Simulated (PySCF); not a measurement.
**C₆H₉NS: a tour of settings**

Which settings matter for C₆H₉NS (`C=CC[C@@H](S)CC#N`)?

The runs use PySCF 2.14.0, with density-fitted response routines of our own; the level of theory stands in each step. All values are computed, except where a source is named. Atoms are numbered from 0 throughout.

## 1. Starting geometry

17 atoms, charge 0, multiplicity 1; geometry from: GFN2-xTB.

Bonds of the start (Å): C0–C1 1.32, C1–C2 1.50, C2–C3 1.53, C3–S4 1.85, C3–C5 1.53, C5–C6 1.44, C6–N7 1.14, C0–H8 1.08, C0–H9 1.08, C1–H10 1.08, C2–H11 1.09, C2–H12 1.09, C3–H13 1.09, S4–H14 1.33, C5–H15 1.09, C5–H16 1.09.

## 2. J couplings: PBE0/pcseg-1

Job settings and geometry (Å):

```
{"job": {"kind": "j", "xc": "PBE0", "basis": "pcseg-1"}, "charge": 0, "multiplicity": 1}
C     -1.944454    -1.366921     0.073570
C     -1.503459    -0.123966     0.090834
C     -0.470418     0.412339    -0.851179
C      0.790240     0.887321    -0.124519
S      0.439907     2.308346     1.001437
C      1.405965    -0.220060     0.735067
C      1.806042    -1.335833    -0.083027
N      2.121318    -2.210572    -0.747391
H     -1.584371    -2.087219    -0.643074
H     -2.688514    -1.716080     0.768651
H     -1.873220     0.583715     0.821525
H     -0.180507    -0.362450    -1.565772
H     -0.893057     1.252531    -1.411124
H      1.527052     1.243915    -0.850195
H      0.084173     3.153473     0.037174
H      0.673007    -0.565798     1.470451
H      2.283299     0.159290     1.267663
```

Level: PBE0/pcseg-1 indirect spin-spin coupling, non-relativistic, gas phase.

Launch:

```bash
> OMP_NUM_THREADS=1 python probes_run.py task.json out
```

One launch serves the whole session: the jobs run in the order shown.

The log of the run:

```text
coarse grid: 14784 points
cycle   1  E = -686.2824676601  dE =  9.688e-01  |g| = 4.554e-01  |ddm| = 4.245e+00
cycle   2  E = -686.1656697462  dE =  1.168e-01  |g| = 8.704e-01  |ddm| = 1.295e+00
cycle   3  E = -686.3350373579  dE = -1.694e-01  |g| = 1.409e-01  |ddm| = 8.211e-01
cycle   4  E = -686.3397084099  dE = -4.671e-03  |g| = 3.498e-02  |ddm| = 1.638e-01
cycle   5  E = -686.3399919352  dE = -2.835e-04  |g| = 7.263e-03  |ddm| = 4.252e-02
cycle   6  E = -686.3400053179  dE = -1.338e-05  |g| = 1.991e-03  |ddm| = 1.058e-02
cycle   7  E = -686.3400062250  dE = -9.071e-07  |g| = 6.715e-04  |ddm| = 2.943e-03
final grid: 138336 points
cycle   8  E = -686.3917347436  dE = -3.331e-05  |g| = 8.528e-03  |ddm| = 3.692e-02
cycle   9  E = -686.3917242257  dE =  1.052e-05  |g| = 1.060e-02  |ddm| = 2.197e-02
cycle  10  E = -686.3917543387  dE = -3.011e-05  |g| = 1.466e-03  |ddm| = 1.345e-02
cycle  11  E = -686.3917548467  dE = -5.080e-07  |g| = 4.248e-04  |ddm| = 1.761e-03
cycle  12  E = -686.3917548810  dE = -3.426e-08  |g| = 1.767e-04  |ddm| = 4.391e-04
cycle  13  E = -686.3917548875  dE = -6.539e-09  |g| = 4.606e-05  |ddm| = 1.705e-04
cycle  14  E = -686.3917548879  dE = -4.345e-10  |g| = 1.875e-05  |ddm| = 5.812e-05
converged SCF energy = -686.3917548879

Indirect spin-spin couplings (Hz)
  i      j    bonds     total        FC       PSO       DSO        SD
  0 C    1 C    1     89.142    98.737    -9.755     0.160         -
  0 C    2 C    2     -0.318    -0.001    -0.292    -0.024         -
  0 C    3 C    3      5.315     5.264     0.082    -0.031         -
  0 C    5 C    4      0.192     0.171     0.010     0.011         -
  0 C    8 H    1    158.015   157.395    -0.053     0.672         -
  0 C    9 H    1    160.639   160.020    -0.001     0.620         -
  0 C   10 H    2     -3.280    -1.507    -1.283    -0.490         -
  0 C   11 H    3      4.797     5.064    -0.358     0.091         -
  0 C   12 H    3      7.557     7.756     0.156    -0.355         -
  0 C   13 H    4      0.220     0.302     0.234    -0.315         -
  0 C   15 H    5      0.160    -0.022    -0.072     0.254         -
  1 C    2 C    1     55.566    56.654    -1.341     0.252         -
  1 C    3 C    2     -4.335    -4.247    -0.157     0.069         -
  1 C    4 S    3      0.823     0.927    -0.112     0.008         -
  1 C    5 C    3      1.385     1.366    -0.041     0.061         -
  1 C    8 H    2     -4.447    -2.483    -1.504    -0.460         -
  1 C    9 H    2     -2.583    -0.698    -1.390    -0.496         -
  1 C   10 H    1    155.961   155.144    -0.166     0.982         -
  1 C   11 H    2     -3.327    -3.034    -0.261    -0.031         -
  1 C   12 H    2     -8.103    -8.098     0.000    -0.006         -
  1 C   13 H    3      5.625     5.743     0.232    -0.349         -
  1 C   14 H    4     -0.316    -0.238    -0.033    -0.045         -
  1 C   15 H    4      0.345    -0.041    -0.130     0.516         -
  2 C    3 C    1     45.825    46.193    -0.651     0.284         -
  2 C    4 S    2     -0.170     0.172    -0.346     0.004         -
  2 C    5 C    2     -0.547    -0.477    -0.121     0.052         -
  2 C    6 C    3      0.902     0.866    -0.033     0.069         -
  2 C    8 H    3      6.010     6.067    -0.135     0.078         -
  2 C    9 H    3      9.993    10.203     0.222    -0.432         -
  2 C   10 H    2      2.381     2.469     0.013    -0.101         -
  2 C   11 H    1    140.288   138.743     0.494     1.051         -
  2 C   12 H    1    144.117   142.492     0.609     1.016         -
  2 C   13 H    2     -0.574    -0.630     0.022     0.034         -
  2 C   14 H    3      0.791     0.668    -0.026     0.148         -
  2 C   15 H    3      2.116     2.016    -0.034     0.134         -
  2 C   16 H    3      6.285     6.397     0.259    -0.371         -
  3 C    4 S    1     -5.218    -7.055     1.791     0.046         -
  3 C    5 C    1     49.454    49.583    -0.417     0.288         -
  3 C    6 C    2     -2.729    -2.758    -0.060     0.090         -
  3 C    7 N    3     -1.382    -1.365     0.030     0.019    -0.066
  3 C    8 H    4     -1.778    -1.795     0.096    -0.079         -
  3 C    9 H    4     -1.821    -1.756     0.167    -0.232         -
  3 C   10 H    3      2.376     2.302    -0.047     0.121         -
  3 C   11 H    2     -0.664    -0.907     0.124     0.119         -
  3 C   12 H    2     -4.956    -5.080     0.036     0.088         -
  3 C   13 H    1    155.483   154.196     0.092     1.196         -
  3 C   14 H    2     -0.370    -0.698     0.265     0.063         -
  3 C   15 H    2     -5.216    -5.401     0.071     0.114         -
  3 C   16 H    2     -4.257    -4.413     0.092     0.063         -
  4 S    5 C    2      7.472     7.518    -0.056     0.009         -
  4 S    6 C    3      4.302     4.262     0.050    -0.011         -
  4 S   11 H    3      1.306     1.533    -0.118    -0.110         -
  4 S   12 H    3      0.472     0.338     0.123     0.011         -
  4 S   13 H    2     -0.708    -0.526    -0.157    -0.025         -
  4 S   14 H    1     26.191    23.095     3.004     0.092         -
  4 S   15 H    3      0.743     0.558     0.160     0.025         -
  4 S   16 H    3      1.184     1.007     0.147     0.031         -
  5 C    6 C    1     78.631    80.184    -1.840     0.287         -
  5 C    7 N    2      2.885     2.507     0.417     0.062    -0.102
  5 C   11 H    3      1.518     1.405     0.016     0.098         -
  5 C   12 H    3      6.560     6.664     0.262    -0.366         -
  5 C   13 H    2     -3.316    -3.413     0.061     0.035         -
  5 C   14 H    3      9.594     9.890     0.156    -0.452         -
  5 C   15 H    1    148.489   146.977     0.448     1.064         -
  5 C   16 H    1    147.886   146.322     0.562     1.003         -
  6 C    7 N    1    -30.402   -25.242     0.756    -0.014    -5.902
  6 C   13 H    3      2.598     2.441    -0.076     0.233         -
  6 C   14 H    4      2.305     2.413     0.139    -0.247         -
  6 C   15 H    2     -9.361    -9.331    -0.122     0.091         -
  6 C   16 H    2     -9.541    -9.482    -0.108     0.048         -
  7 N   15 H    3     -2.293    -2.224    -0.276     0.183     0.023
  7 N   16 H    3     -2.296    -2.234    -0.280     0.192     0.026
  8 H    9 H    2     -1.684    -0.887     2.603    -3.400         -
  8 H   10 H    3     12.626    14.182     1.571    -3.127         -
  8 H   11 H    4      0.234    -0.382    -1.311     1.927         -
  8 H   12 H    4     -2.896    -2.552     0.676    -1.020         -
  8 H   14 H    6     -0.395    -0.037     0.536    -0.895         -
  8 H   15 H    6      0.213     0.087    -0.209     0.336         -
  8 H   16 H    6     -0.262     0.034     0.685    -0.980         -
  9 H   10 H    3      8.404     8.814     0.099    -0.509         -
  9 H   11 H    4     -0.893    -0.274     0.917    -1.536         -
  9 H   12 H    4     -2.812    -2.267     1.005    -1.550         -
  9 H   14 H    6     -0.402    -0.025     0.483    -0.860         -
  9 H   15 H    6      0.167     0.060    -0.184     0.291         -
  9 H   16 H    6     -0.273     0.021     0.657    -0.951         -
 10 H   11 H    3      7.338     8.227     1.703    -2.591         -
 10 H   12 H    3      2.881     2.757     0.341    -0.217         -
 10 H   13 H    4     -1.022    -0.515     1.039    -1.547         -
 10 H   15 H    5      0.454    -0.063    -0.665     1.182         -
 10 H   16 H    5     -0.321    -0.063     0.610    -0.867         -
 11 H   12 H    2    -13.508   -13.345     1.575    -1.738         -
 11 H   13 H    3      2.194     1.891    -0.010     0.314         -
 11 H   14 H    4     -0.340    -0.067     0.715    -0.988         -
 11 H   15 H    4     -0.284    -0.221     0.347    -0.410         -
 11 H   16 H    4     -0.763    -0.342     1.043    -1.463         -
 12 H   13 H    3      2.524     2.281     0.144     0.099         -
 12 H   14 H    4      0.823    -0.244    -0.995     2.061         -
 12 H   15 H    4     -0.851    -0.421     1.029    -1.460         -
 12 H   16 H    4      0.540     1.065     1.186    -1.710         -
 13 H   14 H    3      3.193     2.796    -0.219     0.616         -
 13 H   15 H    3     10.099    10.835     1.727    -2.462         -
 13 H   16 H    3      2.152     1.909     0.185     0.058         -
 14 H   15 H    4     -1.321    -0.113     0.747    -1.954         -
 14 H   16 H    4     -0.820     0.347     0.648    -1.815         -
 15 H   16 H    2    -15.413   -15.328     1.669    -1.753         -
```

Run time: 39 s. Hardware: 1 thread of Arm Neoverse V2, shared host; peak memory 0.81 GiB.

The basis is not made for couplings: without tight functions at the nuclei these values are rough.

Couplings of 1 Hz or more over one to four bonds, nine at most for each number (isotopes 13C, 1H, 15N, 33S):

```tsv
pair	bonds	J (Hz)	Fermi contact (Hz)	dihedral (°)
C0–H9	1	160.6	160.0	–
C0–H8	1	158.0	157.4	–
C1–H10	1	156.0	155.1	–
C3–H13	1	155.5	154.2	–
C5–H15	1	148.5	147.0	–
C5–H16	1	147.9	146.3	–
C2–H12	1	144.1	142.5	–
C2–H11	1	140.3	138.7	–
C0–C1	1	89.1	98.7	–
H15–H16	2	-15.4	-15.3	–
H11–H12	2	-13.5	-13.3	–
C6–H16	2	-9.5	-9.5	–
C6–H15	2	-9.4	-9.3	–
C1–H12	2	-8.1	-8.1	–
S4–C5	2	7.5	7.5	–
C3–H15	2	-5.2	-5.4	–
C3–H12	2	-5.0	-5.1	–
C1–H8	2	-4.4	-2.5	–
H8–H10	3	12.6	14.2	-180
H13–H15	3	10.1	10.8	179
C2–H9	3	10.0	10.2	180
C5–H14	3	9.6	9.9	173
H9–H10	3	8.4	8.8	1
C0–H12	3	7.6	7.8	121
H10–H11	3	7.3	8.2	-178
C5–H12	3	6.6	6.7	177
C2–H16	3	6.3	6.4	-178
H8–H12	4	-2.9	-2.6	–
H9–H12	4	-2.8	-2.3	–
C6–H14	4	2.3	2.4	–
C3–H9	4	-1.8	-1.8	–
C3–H8	4	-1.8	-1.8	–
H14–H15	4	-1.3	-0.1	–
H10–H13	4	-1.0	-0.5	–
```

The spin-dipole term was solved for some atoms only; pairs without it lack that part.

The response was solved for the nuclei of C, H, N alone, so couplings that need other nuclei can be missing.

Quadrupole couplings from the field gradients of the same density:

```tsv
atom	isotope	eQq/h (MHz)	η
S4	33S	46.4	0.61
N7	14N	-3.795	0.06
```

## 3. NMR shieldings: wB97X-D/pcseg-1

The job, as its differences from that of step 2:

```diff
@@ -1,2 +1,2 @@
-{"job": {"kind": "j", "xc": "PBE0", "basis": "pcseg-1"}, "charge": 0, "multiplicity": 1}
+{"job": {"kind": "nmr", "xc": "wB97X-D", "basis": "pcseg-1", "pop": true, "scf": {"conv": 1e-11}}, "charge": 0, "multiplicity": 1}
 C     -1.944454    -1.366921     0.073570
```

With the program's defaults for keys left out, this is: GIAO wB97X-D/pcseg-1 NMR shielding, non-relativistic, gas phase.

The log of the run:

```text
final grid: 138336 points
cycle   1  E = -686.6922465998  dE =  1.221e+00  |g| = 5.433e-01  |ddm| = 4.188e+00
cycle   2  E = -686.6300879419  dE =  6.216e-02  |g| = 8.255e-01  |ddm| = 1.299e+00
cycle   3  E = -686.7764132766  dE = -1.463e-01  |g| = 6.699e-02  |ddm| = 6.820e-01
cycle   4  E = -686.7774312158  dE = -1.018e-03  |g| = 3.689e-02  |ddm| = 1.210e-01
cycle   5  E = -686.7777675794  dE = -3.364e-04  |g| = 8.673e-03  |ddm| = 4.723e-02
cycle   6  E = -686.7777875924  dE = -2.001e-05  |g| = 2.247e-03  |ddm| = 1.340e-02
cycle   7  E = -686.7777892645  dE = -1.672e-06  |g| = 7.640e-04  |ddm| = 4.711e-03
cycle   8  E = -686.7777894390  dE = -1.744e-07  |g| = 2.475e-04  |ddm| = 1.609e-03
cycle   9  E = -686.7777894578  dE = -1.881e-08  |g| = 7.805e-05  |ddm| = 5.054e-04
cycle  10  E = -686.7777894598  dE = -2.035e-09  |g| = 1.772e-05  |ddm| = 1.639e-04
cycle  11  E = -686.7777894600  dE = -1.476e-10  |g| = 5.730e-06  |ddm| = 4.927e-05
cycle  12  E = -686.7777894600  dE = -2.183e-11  |g| = 2.201e-06  |ddm| = 2.273e-05
cycle  13  E = -686.7777894600  dE =  2.046e-12  |g| = 1.126e-06  |ddm| = 5.854e-06
converged SCF energy = -686.7777894600

GIAO shielding tensors (ppm)
atom      isotropic    diamagn.    paramagn.     s11        s22        s33       span
  0 C       70.373     255.034    -184.661    -43.046     84.630    169.534    212.580
  1 C       58.587     258.259    -199.671    -60.437     59.607    176.592    237.028
  2 C      152.257     249.168     -96.911    143.285    151.475    162.012     18.727
  3 C      154.913     249.703     -94.790    137.796    158.662    168.281     30.486
  4 S      559.295    1056.630    -497.334    354.639    475.414    847.833    493.195
  5 C      174.513     251.054     -76.540    155.249    172.480    195.811     40.561
  6 C       78.863     263.552    -184.689    -30.999    -26.236    293.824    324.823
  7 N       -8.248     338.683    -346.931   -167.803   -158.655    301.712    469.515
  8 H       26.108      32.529      -6.421     22.066     25.638     30.621      8.555
  9 H       26.314      29.558      -3.244     22.956     25.488     30.497      7.540
 10 H       25.385      31.993      -6.608     21.650     24.249     30.258      8.608
 11 H       29.150      34.023      -4.873     26.214     27.723     33.511      7.297
 12 H       29.709      32.243      -2.534     25.657     28.522     34.948      9.291
 13 H       28.647      32.462      -3.815     23.459     28.465     34.017     10.558
 14 H       30.103      30.901      -0.798     23.027     27.191     40.091     17.063
 15 H       29.637      30.638      -1.001     26.895     28.939     33.077      6.182
 16 H       29.697      27.769       1.928     23.408     29.868     35.815     12.408
```

Wall time 31 s (1 thread of Arm Neoverse V2, shared host); peak memory 0.8 GiB.

The references, computed at this level on geometries of the same kind, shield at (ppm): 1H TMS 31.98, 13C TMS 197.4, 15N NH3 269.7. Their shielding less the atom's gives the shift. The references are single molecules in the gas phase, so shifts against H2O, NH3, PH3, H3PO4 or CFCl3 are not on the usual liquid scales and can be off by tens of ppm.

```tsv
atoms	environment	σ (ppm)	δ (ppm)
C1	alkene CH	58.6	138.8
C0	terminal =CH2 carbon	70.4	127.1
C6	nitrile carbon	78.9	118.6
C2	allylic sp3 CH2	152.3	45.2
C3	sp3 CH bonded to S	154.9	42.5
C5	sp3 CH2 α to a nitrile	174.5	22.9
H10	hydrogen on an alkene CH	25.39	6.59
H8	hydrogen on a terminal =CH2 carbon	26.11	5.87
H9	hydrogen on a terminal =CH2 carbon	26.31	5.67
H13	hydrogen on an sp3 CH bonded to S	28.65	3.33
H11	hydrogen on an allylic sp3 CH2	29.15	2.83
H15	hydrogen on an sp3 CH2 α to a nitrile	29.64	2.34
H16	hydrogen on an sp3 CH2 α to a nitrile	29.70	2.28
H12	hydrogen on an allylic sp3 CH2	29.71	2.27
H14	hydrogen on a thiol sulfur	30.10	1.88
S4	thiol sulfur	559	–
N7	nitrile nitrogen	-8.2	277.9
```

Charges from the same density, by scheme (e):

```tsv
atoms	Mulliken	IAO	Hirshfeld	ESP fit
C0	-0.12	-0.31	-0.09	-0.56
C1	-0.26	-0.14	-0.04	0.01
C2	-0.11	-0.26	-0.07	-0.22
C3	-0.37	-0.15	-0.01	-0.06
S4	-0.07	-0.09	-0.04	-0.33
C5	-0.13	-0.29	-0.04	-0.23
C6	-0.02	0.14	0.10	0.37
N7	-0.17	-0.25	-0.23	-0.47
```

Mayer bond orders: C0–C1 1.98, C1–C2 1.02, C2–C3 1.00, C3–S4 1.04, C3–C5 0.99, C5–C6 1.02, C6–N7 3.11.

## 4. Excited states and response: KT3/pcSseg-0

The job, as its differences from that of step 3:

```diff
@@ -1,2 +1,2 @@
-{"job": {"kind": "nmr", "xc": "wB97X-D", "basis": "pcseg-1", "pop": true, "scf": {"conv": 1e-11}}, "charge": 0, "multiplicity": 1}
+{"job": {"kind": "uv", "xc": "KT3", "basis": "pcSseg-0", "nstates": 6, "ntriplets": 2, "tda": true, "scf": {"conv": 0.1, "max_cycle": 58}}, "charge": 0, "multiplicity": 1}
 C     -1.944454    -1.366921     0.073570
```

Level: TDA KT3/pcSseg-0, vertical, gas phase, core orbitals frozen in the response.

The log of the run:

```text
final grid: 138336 points
cycle   1  E = -693.2182463427  dE =  7.304e-01  |g| = 5.055e-01  |ddm| = 4.450e+00
cycle   2  E = -692.9691203001  dE =  2.491e-01  |g| = 1.137e+00  |ddm| = 2.366e+00
cycle   3  E = -693.2682363314  dE = -2.991e-01  |g| = 2.924e-01  |ddm| = 1.572e+00
cycle   4  E = -693.2892133422  dE = -2.098e-02  |g| = 2.833e-02  |ddm| = 3.662e-01
converged SCF energy = -693.2892133422

Static polarisability (au): isotropic 73.760, principal 57.464 67.286 96.529

Singlet excitations
state   eV       nm        f      main configurations
  1   5.2177    237.6   0.00030   H->L 0.97
  2   5.6430    219.7   0.00274   H->L+1 0.96
  3   6.1968    200.1   0.01177   H->L+2 0.49, H-1->L+1 0.28, H-1->L 0.19
  4   6.2073    199.7   0.01086   H->L+2 0.40, H-1->L+1 0.31, H-1->L 0.18
  5   6.2822    197.4   0.00616   H->L+3 0.89
  6   6.7858    182.7   0.01766   H-1->L+2 0.84

Triplet excitations (Tamm-Dancoff, eV): 4.6871 5.0441
```

Run time: 8.3 s. Hardware: 1 thread of Arm Neoverse V2, shared host; peak memory 0.62 GiB.

The run ended normally, but its values are not to be used for the molecule: the SCF threshold of 0.1 Eh is far too loose. Its HOMO lies at -6.16 eV, against -9.25 eV in step 3 (wB97X-D/pcseg-1), a different level, so the two don't compare directly.

(Continued in part 2 of 2.)
